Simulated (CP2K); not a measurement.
# PM6 run of CH7AlFNSi (SMILES C[N]([SiH3])[AlH][F]), part 2 of 2

CP2K 2026.2. Earlier steps stand in the parts before.

## Step 3: The distorted shape at the same level

File qs.inp:

```
&GLOBAL
 PROJECT qs
 RUN_TYPE ENERGY_FORCE
 PRINT_LEVEL MEDIUM
&END
&FORCE_EVAL
 METHOD QUICKSTEP
 &DFT
  CHARGE 0
  MULTIPLICITY 1
  &QS
   METHOD PM6
   EPS_DEFAULT 1.0E-10
   &SE
    &COULOMB
     CUTOFF [angstrom] 50
     RC_RANGE [angstrom] 0
    &END
    &EXCHANGE
     CUTOFF [angstrom] 50
     RC_RANGE [angstrom] 0
    &END
   &END
  &END
  &POISSON
   PERIODIC NONE
   POISSON_SOLVER ANALYTIC
  &END
  &SCF
   SCF_GUESS ATOMIC
   EPS_SCF 1.0E-06
   MAX_SCF 100
   ADDED_MOS 2
   &DIAGONALIZATION
    ALGORITHM STANDARD
   &END
   &MIXING
    METHOD DIRECT_P_MIXING
    ALPHA 0.4
   &END
  &END
  &PRINT
   &MOMENTS
    PERIODIC F
    REFERENCE COM
    MAX_MOMENT 1
   &END
   &MO ON
    ENERGIES T
    OCCUPATION_NUMBERS T
    NDIGITS 6
    &EACH
     QS_SCF 0
    &END
    ADD_LAST NUMERIC
   &END
   &HIRSHFELD OFF
   &END
  &END
 &END
 &SUBSYS
  &CELL
   ABC [angstrom] 12.3 11.4 12.9
   PERIODIC NONE
  &END
  &COORD
   C     -0.973258     0.058935     0.940726
   N     -0.167958     0.591335    -0.152874
   Si     1.360242    -0.304665    -0.155474
   Al    -0.917658     0.289835    -1.863874
   F     -1.354958     1.656035    -2.969974
   H     -1.985258     0.673635     0.926826
   H     -0.512758     0.293235     1.916826
   H     -1.192958    -0.968365     0.820926
   H      2.265942     0.207735    -1.177174
   H      1.147242    -1.742965    -0.307574
   H      2.199300    -0.058300     1.433600
   H     -1.329258    -1.203265    -2.291574
  &END
  &TOPOLOGY
   &CENTER_COORDINATES
   &END
  &END
 &END
 &PRINT
  &FORCES ON
  &END
 &END
&END
```

Command:

```
OMP_NUM_THREADS=1 cp2k.psmp qs.inp > qs.out
```

Standard output:

```text
CP2K| version string:                                       CP2K version 2026.2
 CP2K| Input file name                                                    qs.inp

 GLOBAL| Basis set file name                                           BASIS_SET
 GLOBAL| Potential file name                                           POTENTIAL
 GLOBAL| Coordinate file name                                      __STD_INPUT__
 GLOBAL| Method name                                                        CP2K
 GLOBAL| Project name                                                         qs
 GLOBAL| Run type                                                   ENERGY_FORCE
 GLOBAL| FFT library                                                       FFTW3
 GLOBAL| Diagonalization library                                       ScaLAPACK
 GLOBAL| Global print level                                               MEDIUM
 GLOBAL| Total number of message passing processes                             1
 GLOBAL| Number of threads for this process                                    1
 GLOBAL| CPU model name                                                  UNKNOWN

 CELL| Volume [angstrom^3]:                                          1808.838000
 CELL| Vector a [angstrom]:      12.300     0.000     0.000   |a| =    12.300000
 CELL| Vector b [angstrom]:       0.000    11.400     0.000   |b| =    11.400000
 CELL| Vector c [angstrom]:       0.000     0.000    12.900   |c| =    12.900000
 CELL| Angle (b,c), alpha [degree]:                                    90.000000
 CELL| Angle (a,c), beta  [degree]:                                    90.000000
 CELL| Angle (a,b), gamma [degree]:                                    90.000000
 CELL| Numerically orthorhombic:                                             YES
 CELL| Periodicity                                                          NONE

 GENERATE|  Preliminary Number of Bonds generated:                             0
 GENERATE|  Achieved consistency in connectivity generation.

                                   2008 - 2015

 SEMIEMPIRICAL|                             Coulomb Integral cutoff/taper values
 SEMIEMPIRICAL| Cutoff [a.u.]                                             94.486
 SEMIEMPIRICAL| Taper  [a.u.]                                             94.486
 SEMIEMPIRICAL| Range  [a.u.]                                              0.000

 SEMIEMPIRICAL|                            Exchange Integral cutoff/taper values
 SEMIEMPIRICAL| Cutoff [a.u.]                                             94.486
 SEMIEMPIRICAL| Taper  [a.u.]                                             94.486
 SEMIEMPIRICAL| Range  [a.u.]                                              0.000

 ATOMIC KIND INFORMATION

  1. Atomic kind: C                                     Number of atoms:       1

     Orbital Basis Set                                             Carbon_STO-6G

       Number of orbital shell sets:                                           2
       Number of orbital shells:                                               2
       Number of primitive Cartesian functions:                               12
       Number of Cartesian basis functions:                                    4
       Number of spherical basis functions:                                    4
       Norm type:                                                              2

     AE Potential information for                                         Carbon
       Gaussian exponent of the core charge distribution:               3.373250
       Electronic configuration (s p d ...):                       2   2   0   0

  2. Atomic kind: N                                     Number of atoms:       1

     Orbital Basis Set                                           Nitrogen_STO-6G

       Number of orbital shell sets:                                           2
       Number of orbital shells:                                               2
       Number of primitive Cartesian functions:                               12
       Number of Cartesian basis functions:                                    4
       Number of spherical basis functions:                                    4
       Norm type:                                                              2

     AE Potential information for                                       Nitrogen
       Gaussian exponent of the core charge distribution:               3.555556
       Electronic configuration (s p d ...):                       2   3   0   0

  3. Atomic kind: Si                                    Number of atoms:       1

     Orbital Basis Set                                            Silicon_STO-6G

       Number of orbital shell sets:                                           3
       Number of orbital shells:                                               3
       Number of primitive Cartesian functions:                               18
       Number of Cartesian basis functions:                                   10
       Number of spherical basis functions:                                    9
       Norm type:                                                              2

     AE Potential information for                                        Silicon
       Gaussian exponent of the core charge distribution:               1.623245
       Electronic configuration (s p d ...):                       2   2   0   0

  4. Atomic kind: Al                                    Number of atoms:       1

     Orbital Basis Set                                          Aluminium_STO-6G

       Number of orbital shell sets:                                           3
       Number of orbital shells:                                               3
       Number of primitive Cartesian functions:                               18
       Number of Cartesian basis functions:                                   10
       Number of spherical basis functions:                                    9
       Norm type:                                                              2

     AE Potential information for                                      Aluminium
       Gaussian exponent of the core charge distribution:               1.436369
       Electronic configuration (s p d ...):                       2   1   0   0

  5. Atomic kind: F                                     Number of atoms:       1

     Orbital Basis Set                                           Fluorine_STO-6G

       Number of orbital shell sets:                                           2
       Number of orbital shells:                                               2
       Number of primitive Cartesian functions:                               12
       Number of Cartesian basis functions:                                    4
       Number of spherical basis functions:                                    4
       Norm type:                                                              2

     AE Potential information for                                       Fluorine
       Gaussian exponent of the core charge distribution:               3.858025
       Electronic configuration (s p d ...):                       2   5   0   0

  6. Atomic kind: H                                     Number of atoms:       7

     Orbital Basis Set                                           Hydrogen_STO-6G

       Number of orbital shell sets:                                           1
       Number of orbital shells:                                               1
       Number of primitive Cartesian functions:                                6
       Number of Cartesian basis functions:                                    1
       Number of spherical basis functions:                                    1
       Norm type:                                                              2

     AE Potential information for                                       Hydrogen
       Gaussian exponent of the core charge distribution:              12.500000
       Electronic configuration (s p d ...):                       1   0   0   0

 MOLECULE KIND INFORMATION

 All atoms are their own molecule, skipping detailed information

 TOTAL NUMBERS AND MAXIMUM NUMBERS

  Total number of            - Atomic kinds:                                   6
                             - Atoms:                                         12
                             - Shell sets:                                    19
                             - Shells:                                        19
                             - Primitive Cartesian functions:                114
                             - Cartesian basis functions:                     39
                             - Spherical basis functions:                     37

  Maximum angular momentum of the orbital basis functions:                     2

 MODULE QUICKSTEP: ATOMIC COORDINATES IN ANGSTROM

   Atom Kind Element         X             Y             Z       Z(eff)     Mass
      1    1 C     6      5.036400      5.802400      7.917300   4.0000  12.0107
      2    2 N     7      5.841700      6.334800      6.823700   5.0000  14.0067
      3    3 Si   14      7.369900      5.438800      6.821100   4.0000  28.0855
[... 8 lines of this table left out ...]
     12    6 H     1      4.680400      4.540200      4.685000   1.0000   1.0079

 SCF PARAMETERS         Density guess:                                    ATOMIC
                        --------------------------------------------------------
                        max_scf:                                             100
                        max_scf_history:                                       0
                        max_diis:                                              4
                        --------------------------------------------------------
                        eps_scf:                                        1.00E-06
                        eps_scf_history:                                0.00E+00
                        eps_diis:                                       1.00E-01
                        eps_eigval:                                     1.00E-05
                        --------------------------------------------------------
                        level_shift [a.u.]:                             0.000000
                        added MOs                                         2    0
                        --------------------------------------------------------
                        Mixing method:                           DIRECT_P_MIXING
                        --------------------------------------------------------
                        No outer SCF

 PW_GRID| Information for grid number                                          1
 PW_GRID| Cutoff [a.u.]                                                      1.0
 PW_GRID| spherical cutoff:                                                   NO
 PW_GRID|   Bounds   1             -6       5                Points:          12
 PW_GRID|   Bounds   2             -4       4                Points:           9
 PW_GRID|   Bounds   3             -6       5                Points:          12
 PW_GRID| Volume element (a.u.^3)   9.419         Volume (a.u.^3)     12206.6440
 PW_GRID| Grid span                                                    FULLSPACE

 POISSON| Solver                                                        ANALYTIC
 POISSON| Periodicity                                                       NONE

 Extrapolation method: initial_guess

 Number of electrons:                                                         30
 Number of occupied orbitals:                                                 15
 Number of molecular orbitals:                                                17

 Number of orbital functions:                                                 37
 Number of independent orbital functions:                                     37

 SCF WAVEFUNCTION OPTIMIZATION

  Step     Update method      Time    Convergence         Total energy    Change
  ------------------------------------------------------------------------------
     1 P_Mix/Diag. 0.40E+00    0.0     0.79658897       -29.6671182628 -2.97E+01
     2 P_Mix/Diag. 0.40E+00    0.0     0.48426920       -31.9410861756 -2.27E+00
     3 P_Mix/Diag. 0.40E+00    0.0     0.29282423       -33.5797704159 -1.64E+00
     4 P_Mix/Diag. 0.40E+00    0.0     0.17676597       -34.6714886744 -1.09E+00
     5 P_Mix/Diag. 0.40E+00    0.0     0.10661684       -35.3699700226 -6.98E-01
     6 P_Mix/Diag. 0.40E+00    0.0     0.06426109       -35.8068730604 -4.37E-01
     7 DIIS/Diag.  0.66E-02    0.0     0.08760889       -36.0765935755 -2.70E-01
     8 DIIS/Diag.  0.22E-02    0.0     0.01997798       -36.4990031604 -4.22E-01
     9 DIIS/Diag.  0.46E-02    0.0     0.03547368       -36.4983969983  6.06E-04
    10 DIIS/Diag.  0.28E-02    0.0     0.00455288       -36.4991326481 -7.36E-04
    11 DIIS/Diag.  0.77E-03    0.0     0.00142269       -36.4991628354 -3.02E-05
    12 DIIS/Diag.  0.24E-03    0.0     0.00055697       -36.4991683796 -5.54E-06
    13 DIIS/Diag.  0.48E-04    0.0     0.00020835       -36.4991691334 -7.54E-07
    14 DIIS/Diag.  0.16E-04    0.0     0.00009621       -36.4991692157 -8.23E-08
    15 DIIS/Diag.  0.27E-05    0.0     0.00001266       -36.4991692245 -8.81E-09
    16 DIIS/Diag.  0.71E-06    0.0     0.00000214       -36.4991692246 -1.50E-10
    17 DIIS/Diag.  0.16E-06    0.0     0.00000060       -36.4991692246 -6.93E-12

  *** SCF run converged in    17 steps ***

  Core-core repulsion energy [eV]:                           1849.73175731306196
  Core Hamiltonian energy [eV]:                             -1627.66688714072211
  Two-electron integral energy [eV]:                        -2430.51554877831404
  Electronic energy [eV]:                                   -2842.92466152987936

  Total energy [eV]:                                         -993.19290421681706

  Atomic reference energy [eV]:                               990.62213136083335
  Heat of formation [kcal/mol]:                               -59.28343510737479

 MO| EIGENVALUES AND OCCUPATION NUMBERS
 MO|
 MO|  Index      Eigenvalue [a.u.]        Eigenvalue [eV]             Occupation
 MO|      1              -1.379871             -37.548186               2.000000
 MO|      2              -1.128524             -30.708697               2.000000
 MO|      3              -0.852840             -23.206944               2.000000
[... 13 lines of this table left out ...]
 MO|     17               0.018043               0.490975               0.000000
 MO| Sum:                                                              30.000000
 MO| E(Fermi):           -0.349095 a.u.         -9.499367 eV
 MO| Band gap:            0.337828 a.u.          9.192779 eV

 POPULATION ANALYSIS

  # Atom   Element   Kind        Atomic population                    Net charge
       1      C         1                 4.274558                     -0.274558
       2      N         2                 5.616917                     -0.616917
       3      Si        3                 3.814273                      0.185727
[... 8 lines of this table left out ...]
      12      H         6                 1.077910                     -0.077910
 # Total charge                          30.000000                     -0.000000

 SE_DIPOLE| Dipole type                                             non-periodic
 SE_DIPOLE| Moment [a.u.]           0.32999605       1.27803124      -0.57993474
 SE_DIPOLE| Moment [Debye]          0.83876621       3.24843109      -1.47404693
 SE_DIPOLE| Derivative [a.u.]       0.00000000       0.00000000       0.00000000

 ENERGY| Total FORCE_EVAL ( QS ) energy [hartree]            -36.499169224630847

 FORCES| Atomic forces [hartree/bohr]
 FORCES|   Atom     x               y               z               |f|
 FORCES|      1 -4.77311260E-02  3.52943898E-02  2.20726056E-03   5.94039253E-02
 FORCES|      2  1.35000140E-02 -2.54744169E-03 -6.24268613E-02   6.39206762E-02
 FORCES|      3  2.68768299E-02  2.40582660E-02  5.89914030E-02   6.91458587E-02
[... 9 lines of this table left out ...]
 FORCES| Sum    -1.59594560E-16 -8.39606162E-16 -1.02695630E-15
 FORCES| Total atomic force                                       1.33605695E-15

 MEMORY| Estimated peak process memory [MiB]                                 139

 -------------------------------------------------------------------------------
 ----                             MULTIGRID INFO                            ----
 -------------------------------------------------------------------------------
 total grid count     :          6162              cutoff [a.u.]            1.00

 -------------------------------------------------------------------------------
 -                                                                             -
 -                                T I M I N G                                  -
 -                                                                             -
 -------------------------------------------------------------------------------
 SUBROUTINE                       CALLS  ASD         SELF TIME        TOTAL TIME
                                MAXIMUM       AVERAGE  MAXIMUM  AVERAGE  MAXIMUM
 CP2K                                 1  1.0    0.003    0.003    0.050    0.050
 qs_forces                            1  2.0    0.000    0.000    0.041    0.041
 qs_energies                          1  3.0    0.000    0.000    0.038    0.038
 scf_env_do_scf                       1  4.0    0.000    0.000    0.035    0.035
 scf_env_do_scf_inner_loop           17  5.0    0.001    0.001    0.035    0.035
 qs_scf_new_mos                      17  6.0    0.000    0.000    0.024    0.024
 calculate_dm_sparse                 17  7.0    0.000    0.000    0.013    0.013
 cp_dbcsr_plus_fm_fm_t               17  8.0    0.000    0.000    0.013    0.013
 rebuild_ks_matrix                   18  6.8    0.000    0.000    0.010    0.010
 build_se_fock_matrix                18  7.8    0.000    0.000    0.010    0.010
 dbcsr_multiply_generic              17  9.0    0.001    0.001    0.009    0.009
 qs_ks_update_qs_env                 17  6.0    0.000    0.000    0.009    0.009
 build_fock_matrix_coulomb           18  8.8    0.003    0.003    0.006    0.006
 qs_init_subsys                       1  2.0    0.001    0.001    0.005    0.005
 make_m2s                            34 10.0    0.000    0.000    0.004    0.004
 -------------------------------------------------------------------------------

 -------------------------------------------------------------------------------
```

Wall time 0.3 s (1 thread of Arm Neoverse V1, shared host).

## Step 4: Outcome

This closing draws on all 2 parts.

At PM6:

| quantity | value |
| --- | --- |
| first shape: total energy | -36.52650 Eh |
| first shape: dipole moment | 3.67 D |
| first shape: HOMO energy | -9.52 eV |
| first shape: LUMO energy | -0.27 eV |
| first shape: HOMO–LUMO gap | 9.25 eV |
| first shape: heat of formation at this unrelaxed shape | -76.4 kcal/mol |
| first shape: largest force on an atom | 4.975 eV/Å |
| distorted shape: total energy | -36.49917 Eh |
| distorted shape: dipole moment | 3.66 D |
| distorted shape: HOMO energy | -9.50 eV |
| distorted shape: LUMO energy | -0.31 eV |
| distorted shape: HOMO–LUMO gap | 9.19 eV |
| distorted shape: heat of formation at this unrelaxed shape | -59.3 kcal/mol |
| distorted shape: largest force on an atom | 4.979 eV/Å |
| energy change with the Si3–H11 bond stretched from 1.511 to 1.814 Å | 0.744 eV |

In words: With the Si3–H11 bond stretched from 1.511 to 1.814 Å the energy rises by 0.74 eV (71.7 kJ/mol). The first shape isn't relaxed at this level, so the change isn't measured from a minimum. The largest force (first shape) is 4.97 eV/Å: the shape isn't a stationary point for this species at this level.
